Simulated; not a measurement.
# BCl2H2N: molecular dynamics, part 2 of 2

Aim: follow the molecule's vibrations and see whether its bonds hold. The start is relaxed first. Runs: 150 steps of 1 fs at constant energy, with velocities drawn for 1500 K; 150 steps of 0.5 fs at constant energy, with velocities drawn for 300 K. SMILES of the start: NB(Cl)Cl.

RKS PBE-D4/6-31G*. The steps go on from the part before.

### 7 Run 2

150 steps of 0.5 fs at constant energy, with velocities drawn for 300 K, starting from the last frame of an earlier run, with new velocities.

Contents of input.yaml:

```yaml
crystal:
  periodic: [false, false, false]
  atoms:
    - { symbol: B, position_ang: [-0.095518, 0.060521, 0.025767] }
    - { symbol: "N", position_ang: [0.02958, -0.068541, 1.397158] }
    - { symbol: H, position_ang: [-0.701528, 0.422664, 1.939858] }
    - { symbol: H, position_ang: [0.921329, 0.011022, 1.837564] }
    - { symbol: Cl, position_ang: [1.589507, 0.11937, -0.790519] }
    - { symbol: Cl, position_ang: [-1.578318, -0.123074, -0.83496] }
basis:
  gaussian: { orbitals: "6-31G*" }
hamiltonian:
  xc: pbe
  dispersion: d4
md:
  timestep: 0.5
  n_steps: 150
  ensemble: nve
  temperature: 300.0
  initial_velocities: maxwell_boltzmann
  seed: 471283
```

Run with:

```console
> dft run input.yaml --threads 1 --pin off --max-ram 2048MiB --backend cpu --events-out ev --progress --plain --runs-dir out
```

Log, cut to the lines that bear on the results:

```text
Warning: RAYON_NUM_THREADS=1 ignored (pool sized by the plan → 1); use --threads N
[...]
Functional definition: PBE
[...]
863 factors; their error is unknown
[...]
mean field -27233.26915519 eV, -1000.8041820803 hartree, gradient 7.3e-5 eV, S^2 0.000000; 0 other end points of the search recorded, 0 dependent functions left out
[...]
reference -27233.26917952 eV, -1000.8041829746 hartree; 24, 24 occupied and 48, 48 virtual orbitals, 863 factors
md step     0: t =     0.00 fs  T =   300.0 K  F+E_penalty+E_count = -27233.40656212 eV  E_kin = 0.155112 eV  conserved = -27233.25145012 eV  (25 SCF iters)
[...]
md step    19: t =     9.50 fs  T =   447.6 K  F+E_penalty+E_count = -27233.48308781 eV  E_kin = 0.231417 eV  conserved = -27233.25167062 eV  (30 SCF iters, 3 dispersion substeps)
[...]
md step    38: t =    19.00 fs  T =   709.8 K  F+E_penalty+E_count = -27233.61860310 eV  E_kin = 0.367005 eV  conserved = -27233.25159847 eV  (29 SCF iters, 3 dispersion substeps)
[...]
md step    57: t =    28.50 fs  T =   537.5 K  F+E_penalty+E_count = -27233.52943811 eV  E_kin = 0.277910 eV  conserved = -27233.25152807 eV  (29 SCF iters, 3 dispersion substeps)
[...]
md step    74: t =    37.00 fs  T =   537.4 K  F+E_penalty+E_count = -27233.52907580 eV  E_kin = 0.277880 eV  conserved = -27233.25119612 eV  (30 SCF iters, 3 dispersion substeps)
md step    75: t =    37.50 fs  T =   569.1 K  F+E_penalty+E_count = -27233.54562730 eV  E_kin = 0.294249 eV  conserved = -27233.25137845 eV  (29 SCF iters, 3 dispersion substeps)
```

### 8 More of the same log: dynamics from the last frame of an earlier run

Output, continued, cut to the lines that bear on the results:

```text
md step    76: t =    38.00 fs  T =   596.6 K  F+E_penalty+E_count = -27233.56001308 eV  E_kin = 0.308440 eV  conserved = -27233.25157284 eV  (29 SCF iters, 3 dispersion substeps)
[...]
md step    94: t =    47.00 fs  T =   345.4 K  F+E_penalty+E_count = -27233.42962312 eV  E_kin = 0.178590 eV  conserved = -27233.25103282 eV  (29 SCF iters, 3 dispersion substeps)
[...]
md step   112: t =    56.00 fs  T =   759.9 K  F+E_penalty+E_count = -27233.64421397 eV  E_kin = 0.392906 eV  conserved = -27233.25130748 eV  (27 SCF iters, 3 dispersion substeps)
[...]
md step   130: t =    65.00 fs  T =   220.8 K  F+E_penalty+E_count = -27233.36476403 eV  E_kin = 0.114141 eV  conserved = -27233.25062309 eV  (30 SCF iters, 3 dispersion substeps)
[...]
md step   149: t =    74.50 fs  T =   420.1 K  F+E_penalty+E_count = -27233.46802269 eV  E_kin = 0.217202 eV  conserved = -27233.25082048 eV  (29 SCF iters, 3 dispersion substeps)
[...]
md step   150: t =    75.00 fs  T =   410.2 K  F+E_penalty+E_count = -27233.46304056 eV  E_kin = 0.212108 eV  conserved = -27233.25093293 eV  (26 SCF iters, 3 dispersion substeps)
Total energy: -27233.46306466 eV, -1000.8113081219 hartree
Atom 0 at     0.083471     0.043851     0.104194 Å, force    -3.366243    -0.586322    -0.481040 eV/Å
Atom 1 at    -0.037342    -0.056551     1.474598 Å, force    -0.189899     0.729115     1.554477 eV/Å
Atom 2 at    -0.936980     0.138004     2.000245 Å, force     1.449301    -0.425819    -0.825130 eV/Å
Atom 3 at     0.839455     0.110969     1.982542 Å, force    -0.471013    -0.085592     0.384688 eV/Å
Atom 4 at     1.467893     0.111743    -0.835922 Å, force     2.437475     0.190530    -0.935724 eV/Å
Atom 5 at    -1.475819    -0.109848    -0.849909 Å, force     0.140378     0.178088     0.302729 eV/Å
Dipole moment:     0.169885     0.135697     0.663263 e Å
```

Run time: 3.9 min. Hardware: 1 thread of Arm Neoverse V2, shared host; peak memory 0.12 GiB.

### 9 What the atoms did

One step in 11; energies are changes from step 0:

```tsv
time (fs)	T (K)	potential energy change (meV/atom)	total energy change (meV/atom)
0.0	300	0.0	0.00
5.5	235	5.6	0.05
11.0	428	-11.0	0.05
16.5	447	-12.5	0.13
22.0	888	-50.7	0.03
27.5	586	-24.6	0.03
33.0	399	-8.5	0.01
38.5	614	-27.1	-0.05
44.0	385	-7.3	0.03
49.5	482	-15.6	0.07
55.0	740	-37.9	0.07
60.5	421	-10.3	0.11
66.0	300	0.1	0.07
71.5	607	-26.6	-0.10
75.0	410	-9.4	0.09
```

time (fs), T (K) and a bar:
```
      0.0        300 #####
      3.5        170 
      6.5        268 ####
     10.0        448 ###########
     13.0        437 ###########
     16.5        447 ###########
     19.5        756 #######################
     23.0        921 ##############################
     26.0        678 ####################
     29.5        465 ############
     32.5        371 ########
     36.0        483 ############
     39.0        616 ##################
     42.5        464 ############
     45.5        304 #####
     49.0        462 ############
     52.0        713 ######################
     55.5        747 #######################
     58.5        667 ####################
     62.0        337 #######
     65.0        221 ##
     68.5        469 ############
     71.5        607 #################
     75.0        410 ##########
```

### 10 Snapshots as a file

Positions (Å) and forces (eV/Å):

```xyz
6
time_fs=9.5 T=448 dE=-0.0765
B    -0.025    0.058   -0.014    0.013   -0.665    0.622
N     0.009   -0.071    1.393   -0.820    0.939   -0.053
H    -0.675    0.467    1.950    0.151   -0.712   -0.124
H     0.944    0.008    1.746    0.671    0.153    0.695
Cl    1.569    0.120   -0.781    0.036   -0.018   -0.693
Cl   -1.573   -0.123   -0.829   -0.052    0.303   -0.447
6
time_fs=19.0 T=710 dE=-0.2120
B     0.043    0.005   -0.008   -2.380   -0.198    1.385
N     0.004   -0.029    1.402   -0.408    0.305    0.313
H    -0.800    0.114    2.042    0.355   -0.287   -0.881
H     0.881    0.059    1.891    0.476    0.037    0.321
Cl    1.552    0.120   -0.789    1.314    0.039   -1.068
Cl   -1.569   -0.115   -0.833    0.643    0.104   -0.070
6
time_fs=28.0 T=564 dE=-0.1364
B    -0.023   -0.056    0.067    1.446    0.728   -1.626
N     0.015    0.025    1.433   -2.685   -1.108    1.136
H    -0.891   -0.356    1.819    1.177    0.814    0.254
H     0.774    0.113    2.086    0.499   -0.093    0.058
Cl    1.558    0.121   -0.817   -0.576   -0.095    0.061
Cl   -1.553   -0.106   -0.839    0.139   -0.246    0.117
6
time_fs=37.5 T=569 dE=-0.1391
B    -0.008   -0.067    0.067    0.651    0.821    0.804
N    -0.047    0.043    1.507   -1.251   -1.556   -0.791
H    -0.798   -0.544    1.970    0.779    1.149   -0.507
H     0.789    0.068    2.079    0.408   -0.030   -0.075
Cl    1.554    0.119   -0.847   -0.707   -0.099    0.497
Cl   -1.533   -0.102   -0.842    0.120   -0.285    0.072
6
time_fs=47.0 T=345 dE=-0.0231
B     0.043   -0.018    0.107   -2.134   -0.048   -0.097
N    -0.102    0.011    1.522    1.101   -0.495   -0.224
H    -0.813   -0.350    2.208    0.583    0.530   -1.423
H     0.841   -0.005    1.901    0.127    0.058    0.825
Cl    1.535    0.116   -0.865   -0.125    0.017    0.731
Cl   -1.508   -0.105   -0.844    0.449   -0.061    0.189
6
time_fs=56.0 T=760 dE=-0.2377
B    -0.022    0.031    0.131    1.027   -0.224   -1.721
N    -0.052   -0.030    1.500   -1.284    0.085    1.696
H    -0.996   -0.044    1.990    1.620   -0.038   -0.589
H     0.774   -0.015    2.105   -0.282    0.051   -0.142
Cl    1.511    0.113   -0.865   -0.386    0.048    0.819
Cl   -1.477   -0.108   -0.842   -0.695    0.078   -0.064
6
time_fs=65.5 T=254 dE=0.0245
B    -0.016    0.061    0.076    1.826   -0.638    1.538
N    -0.006   -0.063    1.501   -2.986    1.036   -0.337
H    -0.985    0.206    1.823    1.335   -0.755    0.017
H     0.640    0.020    2.284    0.537    0.098   -0.671
Cl    1.479    0.111   -0.849    0.700    0.132   -0.143
Cl   -1.462   -0.111   -0.843   -1.411    0.127   -0.404
6
time_fs=75.0 T=410 dE=-0.0565
B     0.084    0.044    0.104   -3.366   -0.586   -0.481
N    -0.037   -0.057    1.475   -0.190    0.729    1.554
H    -0.937    0.138    2.000    1.449   -0.426   -0.825
H     0.840    0.111    1.982   -0.471   -0.086    0.385
Cl    1.468    0.112   -0.836    2.438    0.191   -0.936
Cl   -1.476   -0.110   -0.850    0.140    0.178    0.303
```

Reading of run 2. The temperature starts at 300 K and averages 501 K in the second half, where it ranges from 206 to 775 K; the start was no minimum (force components up to 2.5 eV/Å), and the potential energy that it sheds (17 meV/atom) turns into motion, which in so few atoms is no thermal temperature. The total energy strays from its start by at most 0.15 meV/atom, 0.3 % of the mean kinetic energy, so a step of 0.5 fs is short enough over this time. The bonding pattern survives the run.

### 11 Results

This closing draws on all 2 parts.

```
                                 quantity                                    value
                  relaxation of the start                  6 moves, 0.716 eV lower
                            run 1: length                        150 steps of 1 fs
  run 1: temperature, first and last step                           1500 and 773 K
          run 1: temperature, second half           mean 720 K, from 505 to 1019 K
     run 1: potential energy, second half  +68 meV/atom from this run's first step
run 1: largest change of the total energy                            0.90 meV/atom
            run 1: bonds formed or broken                                        0
                            run 2: length                      150 steps of 0.5 fs
  run 2: temperature, first and last step                            300 and 410 K
          run 2: temperature, second half            mean 501 K, from 206 to 775 K
     run 2: potential energy, second half  -17 meV/atom from this run's first step
run 2: largest change of the total energy                            0.15 meV/atom
            run 2: bonds formed or broken                                        0
```

Mean temperatures of the second halves: 720 K, 501 K. No bond formed or broke in any run. A run of 75 fs with 6 atoms shows the motion but fixes no equilibrium value. The nuclei move classically, without zero-point motion, which matters most for hydrogen.
